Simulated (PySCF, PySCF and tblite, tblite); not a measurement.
# C₆H₉FO: telling isomers apart by computed NMR, part 4 of 4

PySCF and tblite. Atoms count from 0. Earlier steps stand in the parts before.

## (18) Shieldings, isomer A, conformer 2: BLYP/6-31G*

What the job is given:

```
{"job": {"xc": "BLYP", "basis": "6-31G*", "kind": "nmr", "pop": false}, "charge": 0, "multiplicity": 1}
F      2.607018     0.460667    -1.270584
C      2.143590    -0.410882    -0.321829
C      0.750295     0.010215     0.091696
C     -0.129145     0.767809    -0.890497
C     -1.520320     0.742398    -0.232330
C     -1.555904    -0.500376     0.677777
C     -0.097431    -0.738600     1.021688
O      0.580734     0.427361     1.425087
H      2.831503    -0.376067     0.528893
H      2.148724    -1.408173    -0.778129
H      0.225470     1.788170    -1.042666
H     -0.126181     0.249189    -1.852888
H     -1.643086     1.638085     0.380895
H     -2.319035     0.721725    -0.975727
H     -2.160507    -0.324392     1.569156
H     -1.952785    -1.373379     0.152201
H      0.210060    -1.661719     1.507345
```

The program printed:

```text
coarse grid: 14272 points
cycle   1  E = -408.8028848590  dE =  1.047e+00  |g| = 9.003e-01  |ddm| = 3.933e+00
cycle   2  E = -408.3309373059  dE =  4.719e-01  |g| = 1.793e+00  |ddm| = 3.139e+00
cycle   3  E = -408.9548461533  dE = -6.239e-01  |g| = 2.663e-01  |ddm| = 2.405e+00
cycle   4  E = -408.9691340093  dE = -1.429e-02  |g| = 8.859e-02  |ddm| = 3.243e-01
cycle   5  E = -408.9706377211  dE = -1.504e-03  |g| = 2.694e-02  |ddm| = 1.048e-01
cycle   6  E = -408.9707678564  dE = -1.301e-04  |g| = 1.040e-02  |ddm| = 3.184e-02
cycle   7  E = -408.9707899781  dE = -2.212e-05  |g| = 2.019e-03  |ddm| = 1.080e-02
cycle   8  E = -408.9707907269  dE = -7.488e-07  |g| = 4.983e-04  |ddm| = 2.560e-03
final grid: 138408 points
cycle   9  E = -408.9036552898  dE = -3.239e-05  |g| = 1.303e-02  |ddm| = 3.711e-02
cycle  10  E = -408.9035719501  dE =  8.334e-05  |g| = 2.417e-02  |ddm| = 3.477e-02
cycle  11  E = -408.9036914769  dE = -1.195e-04  |g| = 2.960e-03  |ddm| = 2.307e-02
cycle  12  E = -408.9036932218  dE = -1.745e-06  |g| = 5.786e-04  |ddm| = 3.292e-03
cycle  13  E = -408.9036932791  dE = -5.726e-08  |g| = 2.074e-04  |ddm| = 7.417e-04
cycle  14  E = -408.9036932869  dE = -7.771e-09  |g| = 3.346e-05  |ddm| = 2.148e-04
cycle  15  E = -408.9036932871  dE = -1.975e-10  |g| = 1.325e-05  |ddm| = 4.404e-05
converged SCF energy = -408.9036932871

GIAO shielding tensors (ppm)
atom      isotropic    diamagn.    paramagn.     s11        s22        s33       span
  0 F      416.046     469.663     -53.617    380.334    402.424    465.381     85.047
  1 C      105.426     245.327    -139.901     74.234     93.385    148.659     74.425
  2 C      123.841     240.997    -117.156     88.052    105.338    178.133     90.081
  3 C      158.846     248.073     -89.227    141.505    163.270    171.761     30.256
  4 C      164.866     245.871     -81.005    143.916    172.643    178.038     34.122
  5 C      157.750     248.393     -90.643    138.555    161.663    173.031     34.476
  6 C      132.066     250.521    -118.454     92.990    129.073    174.135     81.145
  7 O      271.168     395.773    -124.605    128.745    326.088    358.671    229.926
  8 H       27.694      28.235      -0.541     23.125     28.984     30.974      7.849
  9 H       27.125      28.980      -1.855     21.777     28.988     30.611      8.833
 10 H       30.142      30.230      -0.088     25.558     29.424     35.444      9.886
 11 H       30.517      31.183      -0.666     25.436     29.859     36.257     10.821
 12 H       30.664      30.524       0.140     26.480     28.009     37.502     11.022
 13 H       30.893      29.521       1.372     26.350     29.186     37.142     10.792
 14 H       30.421      29.197       1.223     26.555     28.317     36.389      9.834
 15 H       30.844      30.515       0.329     26.722     28.688     37.123     10.401
 16 H       29.371      30.269      -0.898     23.528     28.099     36.486     12.958
```

Wall time 37 s (1 thread of Arm Neoverse N1, shared host); peak memory 0.63 GiB.

This run: HOMO -5.53 eV, LUMO 1.78 eV; dipole 2.05 D.

## (19) The ensemble, isomer A: properties at BLYP/6-31G*

What the job is given:

```
{"job": {"study": "conf", "smiles": "FC[C@@]12CCC[C@@H]1O2", "search": {"seed": 4891, "n_embed": 90, "ff_keep": 18, "window": 2.5, "nmax": 6, "temps": [250, 298.15, 350], "t_ref": 298.15, "order": 0.001}, "level": {"nmr": {"xc": "BLYP", "basis": "6-31G*"}, "alter": {"geometry": "GFN1-xTB"}, "change": "BLYP/6-31G*; GFN1-xTB geometries"}, "kind": "conf"}, "charge": 0, "multiplicity": 1}
F      2.572635     0.289416    -0.930320
C      2.158834     0.334503     0.376975
C      0.667730     0.107545     0.414175
C     -0.289778     1.158224    -0.125525
C     -1.643898     0.427724    -0.184219
C     -1.330082    -1.074848    -0.316419
C      0.048314    -1.215401     0.299158
O      0.178561    -0.569197     1.543977
H      2.432085     1.320309     0.768577
H      2.686319    -0.453863     0.923299
H     -0.337451     2.036560     0.520578
H      0.044256     1.470506    -1.118511
H     -2.185082     0.599835     0.749086
H     -2.259773     0.786513    -1.010620
H     -2.072403    -1.683815     0.202632
H     -1.291616    -1.386580    -1.363620
H      0.614353    -2.135402     0.179085
```

The program printed:

```text
conformer  sym    E(xTB)   E(DFT)   G(298.15 K)  weight  dipole/D
    1     C1      0.000    0.000    0.000   0.8247    0.770
    2     C1      1.399    0.959    0.917   0.1753    2.047

mean shielding (ppm) by class
class atoms           250 K   298.15 K      350 K
  0 F  0            423.074    422.752    422.455
  1 C  1            103.866    103.937    104.003
  2 C  2            125.212    125.149    125.091
  3 C  3             158.53    158.544    158.558
  4 C  4            164.275    164.302    164.327
  5 C  5            157.934    157.925    157.917
  6 C  6            130.235    130.319    130.396
  7 O  7            284.983    284.349    283.765
  8 H  8             27.294     27.312     27.329
  9 H  9             27.822      27.79     27.761
 10 H  10             30.56     30.541     30.524
 11 H  11            30.356     30.364      30.37
 12 H  12            30.592     30.595     30.598
 13 H  13            30.847     30.849     30.851
 14 H  14            30.401     30.402     30.403
 15 H  15            30.737     30.742     30.747
 16 H  16            29.174     29.183     29.191
```

Run time: 74 s. Hardware: 1 thread of Arm Neoverse N1, shared host. This counts the runs that the step sums up.

Against the first level, at 298 K (shieldings, ppm; largest changes first):

```csv
atoms,PBE0/pcSseg-1 in benzene,BLYP/6-31G*,change
O7,296.1,284.3,-11.8
F0,433.9,422.8,-11.2
C1,97.6,103.9,+6.3
C5,156.2,157.9,+1.8
C3,157.1,158.5,+1.5
C6,128.9,130.3,+1.4
H9,26.86,27.79,+0.93
C2,124.2,125.1,+0.9
H10,29.73,30.54,+0.81
H8,26.58,27.31,+0.73
```

Weights: from PBE0/pcSseg-1 in benzene energies 1: 62 %, 2: 38 %, 3: 0 %; from BLYP/6-31G* energies 1: 82 %, 2: 18 % (with a dispersion term where the level has one and the same thermal terms, so they don't follow from the SCF energies alone). Times: 2.4 min and 74 s.

## (20) Assigning the signals

What the job is given:

```
{"job": {"study": "set", "relation": "regioisomers", "members": [{"smiles": "[F:1][CH2:2][C@@:3]12[CH2:4][CH2:5][CH2:6][C@@H:7]1[O:8]2"}, {"smiles": "[F:1][CH2:2][C@@H:3]1[CH2:4][C@@H:5]2[O:6][C@@H:7]2[CH2:8]1"}, {"smiles": "[F:1][CH2:2][C@@H:3]1[CH2:4][CH2:5][C@@H:6]2[O:7][C@H:8]12"}], "charge": 0, "search": {"seed": 4891, "n_embed": 90, "ff_keep": 18, "window": 2.5, "nmax": 6, "temps": [250, 298.15, 350], "t_ref": 298.15, "order": 0.001}, "level": {"nmr": {"xc": "PBE0", "basis": "pcSseg-1", "solvent": "benzene"}}, "dp4": {"C": [1.5, 10], "H": [0.15, 10]}, "second_levels": [{"nmr": {"xc": "BLYP", "basis": "6-31G*"}, "wide": true, "alter": {"geometry": "GFN1-xTB"}, "change": "BLYP/6-31G*; GFN1-xTB geometries"}], "kind": "set"}, "charge": 0, "multiplicity": 1}
F      2.571361     0.349163    -0.931503
C      2.146222     0.335990     0.376308
C      0.657677     0.107124     0.435543
C     -0.286066     1.143471    -0.148740
C     -1.645293     0.427933    -0.160222
C     -1.327606    -1.066914    -0.327313
C      0.028261    -1.214158     0.327852
O      0.165843    -0.563373     1.564885
H      2.415300     1.305878     0.807882
H      2.683340    -0.467672     0.888812
H     -0.309422     2.058982     0.441201
H      0.050540     1.380895    -1.159395
H     -2.137614     0.582872     0.799531
H     -2.296693     0.799145    -0.948531
H     -2.083207    -1.698890     0.136961
H     -1.235482    -1.340470    -1.379614
H      0.595841    -2.127945     0.204654
```

The program printed:

```text
isomer  G rel   conformers  SMILES
A     0.000      3   FC[C@@]12CCC[C@@H]1O2
B     1.841      1   FC[C@@H]1C[C@@H]2O[C@@H]2C1
C     1.921      3   FC[C@@H]1CC[C@@H]2O[C@H]12

signals of isomer A at the second level: probabilities [1.0, 0.0, 0.0]
```

The 3 candidates (regioisomers), with energies and dipoles from their ensembles above, at 298 K; shieldings at PBE0/pcSseg-1 in benzene:

```csv
isomer,SMILES,conformers,ΔE,ΔG,μ rms (D)
A,FC[C@@]12CCC[C@@H]1O2,3,0.00,0.00,2.08
B,FC[C@@H]1C[C@@H]2O[C@@H]2C1,1,1.59,1.84,3.10
C,FC[C@@H]1CC[C@@H]2O[C@H]12,3,1.75,1.92,2.67
```

Energies in kcal/mol.

The signals of isomer A, computed at a second level (BLYP/6-31G* on GFN1-xTB geometries), stand in for a spectrum. The test takes 6 C values, 9 H values (hydrogens on carbon alone). Each candidate's shieldings are matched to them as sorted lists by a straight-line fit, or by a shift alone where signals are few or close (slope 1; a small slope inflates the errors), and the errors are weighed by Student-t tails (C: width 1.5 ppm, H: width 0.15 ppm).

```csv
candidate,C slope,C mean error,C largest,H slope,H mean error,H largest,P(C),P(H),P(all)
A,1.07,1.2,1.9,1.05,0.07,0.18,100.0,100.0,100.0
B,0.91,5.8,10.1,0.84,0.31,1.14,0.0,0.0,0.0
C,0.89,6.7,13.3,1.00,0.30,1.07,0.0,0.0,0.0
```

Errors in ppm, probabilities in per cent.

## (21) Results

The summary covers parts 1 to 4.

```
                                                quantity                                                     value
                                    conformers, isomer A       3; the first in weight is no. 1 (C1), 62 % at 298 K
                       root-mean-square dipole, isomer A                                                    2.08 D
averaged ¹³C shifts, isomer A (PBE0/pcSseg-1 in benzene)                    89.7, 63.1, 58.4, 31.2, 30.3, 22.8 ppm
 averaged ¹H shifts, isomer A (PBE0/pcSseg-1 in benzene)  5.12, 4.85, 3.03, 2.01, 1.98, 1.81, 1.63, 1.57, 1.53 ppm
averaged ¹⁹F shifts, isomer A (PBE0/pcSseg-1 in benzene)                                                -261.3 ppm
                                    conformers, isomer B      1; the first in weight is no. 1 (C1), 100 % at 298 K
                       root-mean-square dipole, isomer B                                                    3.10 D
averaged ¹³C shifts, isomer B (PBE0/pcSseg-1 in benzene)                                92.4, 55.7, 39.7, 32.4 ppm
 averaged ¹H shifts, isomer B (PBE0/pcSseg-1 in benzene)                          4.61, 3.24, 2.29, 1.87, 1.71 ppm
averaged ¹⁹F shifts, isomer B (PBE0/pcSseg-1 in benzene)                                                -246.5 ppm
                                    conformers, isomer C       3; the first in weight is no. 1 (C1), 65 % at 298 K
                       root-mean-square dipole, isomer C                                                    2.67 D
averaged ¹³C shifts, isomer C (PBE0/pcSseg-1 in benzene)                    88.4, 55.5, 54.8, 45.9, 30.8, 24.6 ppm
 averaged ¹H shifts, isomer C (PBE0/pcSseg-1 in benzene)  5.00, 4.79, 3.27, 3.21, 2.18, 2.06, 1.60, 1.57, 1.07 ppm
averaged ¹⁹F shifts, isomer C (PBE0/pcSseg-1 in benzene)                                                -249.0 ppm
                                   lowest in free energy                                                  isomer A
       signals of A (BLYP/6-31G* on GFN1-xTB geometries)                                         best fit A, 100 %
```

In words: Conformer 1 leads for isomer A with 62 % at 298 K, and its share goes from 65 % at 250 K to 60 % at 350 K. Among conformers of isomer A over 5 %, H9 differs by 0.69 ppm, while the average moves by 0.03 ppm from 250 to 350 K. The search found one conformer for isomer B in the window, so the averages are its own values. At 298 K conformer 1 holds 65 % of the ensemble for isomer C (67 % at 250 K, 63 % at 350 K). Among conformers of isomer C over 5 %, C3 differs by 5.6 ppm, while the average moves by 0.3 ppm from 250 to 350 K. Going from PBE0/pcSseg-1 in benzene to BLYP/6-31G* moves O7 of isomer A most, by 11.8 ppm of raw shielding (the geometries differ too); the energies behind both averages, dispersion terms included where typed, rank the same conformer first. The test names the right isomer, A, with 100 %. The stand-in spectrum is computed, so it shares conformers and some errors with the candidates; a measured one would test harder.
